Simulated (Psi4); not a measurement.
# CH4BI (SMILES CBI) at SVWN5/def2-SVPD (core potential)

What is the energy change on altering one bond length of CH4BI at SVWN5/def2-SVPD (core potential)? 

Program for the calculation: Psi4 1.11.

1 further run of the same task is left out (set aside as unsound or not needed).

## Step 1: Starting point

CH4BI has 7 atoms, charge 0, and is taken as a singlet. As SMILES, `CBI`. Geometry: relaxed at PBE0-D4/def2-TZVP.

Bond lengths: C1–B2 1.545 Å, B2–I3 2.124 Å, C1–H4 1.089 Å, C1–H5 1.098 Å, C1–H6 1.097 Å, B2–H7 1.192 Å. Angles: C1–B2–I3 122.2°, C1–B2–H7 123.2°, I3–B2–H7 114.6°, B2–C1–H4 115.8°, B2–C1–H5 108.6°, B2–C1–H6 109.0°, H4–C1–H5 109.0°, H4–C1–H6 109.2°, H5–C1–H6 104.8°.

## Step 2: Energy and forces at SVWN5/def2-SVPD (core potential)

ch4bi.xyz

```xyz
7
CH4BI
C     -0.639000     0.008700    -0.392400
B      0.712300    -0.201900     0.327400
I      1.548000     1.263000     1.618000
H     -1.147000     0.948600    -0.180500
H     -0.474800    -0.072100    -1.475000
H     -1.308300    -0.825800    -0.147300
H      1.370000    -1.188400     0.204200
```

calc.py

```python
import psi4

psi4.set_memory('1600 MB')
psi4.set_num_threads(1)
psi4.set_output_file('ch4bi.out', False)

with open('ch4bi.xyz') as f:
    atoms = ''.join(f.readlines()[2:])
geom = psi4.geometry('0 1\n' + atoms + 'symmetry c1\nno_reorient\nno_com')

psi4.set_options({
    'basis': 'def2-SVPD',
    'puream': True,
    'e_convergence': 1e-09,
    'd_convergence': 1e-08,
    'scf_type': 'pk',
    'dft_radial_points': 99,
    'dft_spherical_points': 590,
})

e = psi4.gradient('scf', dft_functional={"name": "SVWN5", "x_functionals": {"LDA_X": {}}, "c_functionals": {"LDA_C_VWN": {}}})
print('gradient / Eh bohr^-1')
print(e.np.round(6))
```

Command:

```console
$ python calc.py
```

ch4bi.out:

```text
[...]
    !!!  WARNING: ECP capability is in beta. Please check occupations closely.  !!!
[...]
  Running in c1 symmetry.
[...]
  Nuclear repulsion =   98.781457794691164
[...]
  Multiplicity = 1
[...]
  Nalpha       = 20
  Nbeta        = 20
[...]
    Number of basis functions: 107
[...]
   @RKS iter   1:  -361.23702829618981   -1.56852e+00   1.01212e-02 ADIIS/DIIS
[...]
   @RKS iter  12:  -361.94735832908179   -7.50333e-12   5.20514e-09 DIIS
[...]
    Orbital Energies [Eh]
    ---------------------
    Doubly Occupied:
       1A     -9.782353     2A     -6.589269     3A     -6.477300
       4A     -4.659326     5A     -4.653360     6A     -4.648989
       7A     -1.808669     8A     -1.806874     9A     -1.803382
      10A     -1.798242    11A     -1.797854    12A     -0.665622
      13A     -0.634346    14A     -0.431946    15A     -0.386614
      16A     -0.376295    17A     -0.328599    18A     -0.296936
      19A     -0.261870    20A     -0.234293
[...]
  @RKS Final Energy:  -361.94735832908179
   => Energetics <=
    Nuclear Repulsion Energy =             98.7814577946911641
    One-Electron Energy =                -800.6555580896476840
    Two-Electron Energy =                 371.9516157683102051
    DFT Exchange-Correlation Energy =     -32.0248738024354580
    Empirical Dispersion Energy =           0.0000000000000000
    VV10 Nonlocal Energy =                  0.0000000000000000
    Total Energy =                       -361.9473583290817942
[...]
 Multipole Moments:
 ------------------------------------------------------------------------------------
     Multipole            Electronic (a.u.)      Nuclear  (a.u.)        Total (a.u.)
 ------------------------------------------------------------------------------------
 L = 1.  Multiply by 2.5417464519 to convert [e a0] to [Debye]
 Dipole X            :        -70.0519969           69.6692890           -0.3827080
 Dipole Y            :        -55.8933835           55.7091262           -0.1842573
 Dipole Z            :        -72.3998708           72.0628161           -0.3370547
 Magnitude           :                                                    0.5422380
[...]
  -Total Gradient:
     Atom            X                  Y                   Z
    ------   -----------------  -----------------  -----------------
       1       -0.013373420587    -0.000646581548    -0.008796688072
       2        0.008735360745    -0.008620974922     0.000819588340
       3        0.001044726741     0.001189520354     0.001259644307
       4        0.005363447270    -0.010099268464    -0.002282440132
       5       -0.001551750587     0.001581563143     0.010239125416
       6        0.006000385262     0.008447839823    -0.001770686386
       7       -0.006215548624     0.008144228533     0.000531506679
[...]
```

Standard output:

```text
gradient / Eh bohr^-1
[[-0.013373 -0.000647 -0.008797]
 [ 0.008735 -0.008621  0.00082 ]
 [ 0.001045  0.00119   0.00126 ]
 [ 0.005363 -0.010099 -0.002282]
 [-0.001552  0.001582  0.010239]
 [ 0.006     0.008448 -0.001771]
 [-0.006216  0.008144  0.000532]]
```

Run time: 15 s. Hardware: 1 thread of Intel Xeon 6975P-C (Granite Rapids), shared host; peak memory 0.61 GiB.

## Step 3: The distorted shape: a single-point energy at SVWN5/def2-SVPD (core potential)

input.dat

```
memory 1600 MB

molecule mol {
  0 1
  C     -1.044381     0.071879    -0.608335
  B      0.712300    -0.201900     0.327400
  I      1.548000     1.263000     1.618000
  H     -1.552381     1.011779    -0.396435
  H     -0.880181    -0.008921    -1.690935
  H     -1.713681    -0.762621    -0.363235
  H      1.370000    -1.188400     0.204200
  symmetry c1
  no_reorient
  no_com
}

set {
  basis                def2-SVPD
  puream               true
  e_convergence        1e-09
  d_convergence        1e-08
  scf_type             pk
  dft_radial_points    99
  dft_spherical_points 590
}

e_tot, wfn = energy('scf', dft_functional={"name": "SVWN5", "x_functionals": {"LDA_X": {}}, "c_functionals": {"LDA_C_VWN": {}}}, return_wfn=True)
oeprop(wfn, 'DIPOLE', 'MULLIKEN_CHARGES', 'QUADRUPOLE')
```

Command:

```console
$ psi4 input.dat output.dat -n 1
```

output.dat:

```text
[...]
    !!!  WARNING: ECP capability is in beta. Please check occupations closely.  !!!
[...]
  Running in c1 symmetry.
[...]
  Nuclear repulsion =   91.813623413097417
[...]
  Multiplicity = 1
[...]
  Nalpha       = 20
  Nbeta        = 20
[...]
    Number of basis functions: 107
[...]
   @RKS iter   1:  -361.22816200176459   -1.82882e+00   9.74578e-03 DIIS/ADIIS
[...]
   @RKS iter  12:  -361.89358372070649   -1.27443e-10   9.51971e-09 DIIS
[...]
    Orbital Energies [Eh]
    ---------------------
    Doubly Occupied:
       1A     -9.794384     2A     -6.601510     3A     -6.515284
       4A     -4.671750     5A     -4.665733     6A     -4.660883
       7A     -1.821063     8A     -1.819317     9A     -1.815430
      10A     -1.810273    11A     -1.809812    12A     -0.669233
      13A     -0.602666    14A     -0.436796    15A     -0.358878
      16A     -0.347025    17A     -0.321218    18A     -0.292100
      19A     -0.273389    20A     -0.236526
[...]
  @RKS Final Energy:  -361.89358372070649
   => Energetics <=
    Nuclear Repulsion Energy =             91.8136234130974174
    One-Electron Energy =                -786.5343325575397557
    Two-Electron Energy =                 364.7288179611439318
    DFT Exchange-Correlation Energy =     -31.9016925374080706
    Empirical Dispersion Energy =           0.0000000000000000
    VV10 Nonlocal Energy =                  0.0000000000000000
    Total Energy =                       -361.8935837207064878
[...]
 Multipole Moments:
 ------------------------------------------------------------------------------------
     Multipole            Electronic (a.u.)      Nuclear  (a.u.)        Total (a.u.)
 ------------------------------------------------------------------------------------
 L = 1.  Multiply by 2.5417464519 to convert [e a0] to [Debye]
 Dipole X            :        -62.8394109           62.7747574           -0.0646535
 Dipole Y            :        -56.8564327           56.7836452           -0.0727875
 Dipole Z            :        -68.4715496           68.3902940           -0.0812557
 Magnitude           :                                                    0.1268092
 L = 2.  Multiply by 1.3450342976 to convert [e a0^2] to [Debye ang]
 Quadrupole XX       :       -305.6445453          274.9257623          -30.7187829
 Quadrupole XY       :       -163.0891893          163.6425656            0.5533763
[...]
  Mulliken Charges: (a.u.)
   Center  Symbol    Alpha    Beta     Spin     Total
       1     C     2.92663  2.92663  0.00000  0.14674
       2     B     2.66785  2.66785  0.00000 -0.33569
       3     I    12.51981 12.51981  0.00000 -0.03961
       4     H     0.54559  0.54559  0.00000 -0.09118
       5     H     0.52804  0.52804  0.00000 -0.05608
       6     H     0.52884  0.52884  0.00000 -0.05769
       7     H     0.28324  0.28324  0.00000  0.43351
   Total alpha = 20.00000, Total beta = 20.00000, Total charge =  0.00000
    Psi4 run time: 0:00:09.25
```

Wall time 10 s (1 thread of Intel Xeon 6975P-C (Granite Rapids), shared host); peak memory 0.61 GiB.

## Step 4: Outcome

At SVWN5/def2-SVPD (core potential):

| quantity | value |
| --- | --- |
| first shape: total energy | -361.94736 Eh |
| first shape: dipole moment | 1.38 D |
| first shape: HOMO energy | -6.38 eV |
| first shape: LUMO energy | -2.81 eV |
| first shape: HOMO–LUMO gap | 3.57 eV |
| first shape: largest force on an atom | 0.824 eV/Å |
| distorted shape: total energy | -361.89358 Eh |
| distorted shape: dipole moment | 0.32 D |
| distorted shape: HOMO energy | -6.44 eV |
| distorted shape: LUMO energy | -3.27 eV |
| distorted shape: HOMO–LUMO gap | 3.16 eV |
| energy change with the C1–B2 bond stretched from 1.545 to 2.009 Å | 1.463 eV |

In words: With the C1–B2 bond stretched from 1.545 to 2.009 Å the energy rises by 1.46 eV (34 kcal/mol). The first shape isn't relaxed at this level, so the change isn't measured from a minimum. The largest force (first shape) is 0.82 eV/Å: the shape isn't a stationary point for this species at this level. Mulliken charges (distorted shape) run from -0.34 on B2 to +0.43 on H7; in a basis this large or diffuse they mean little.
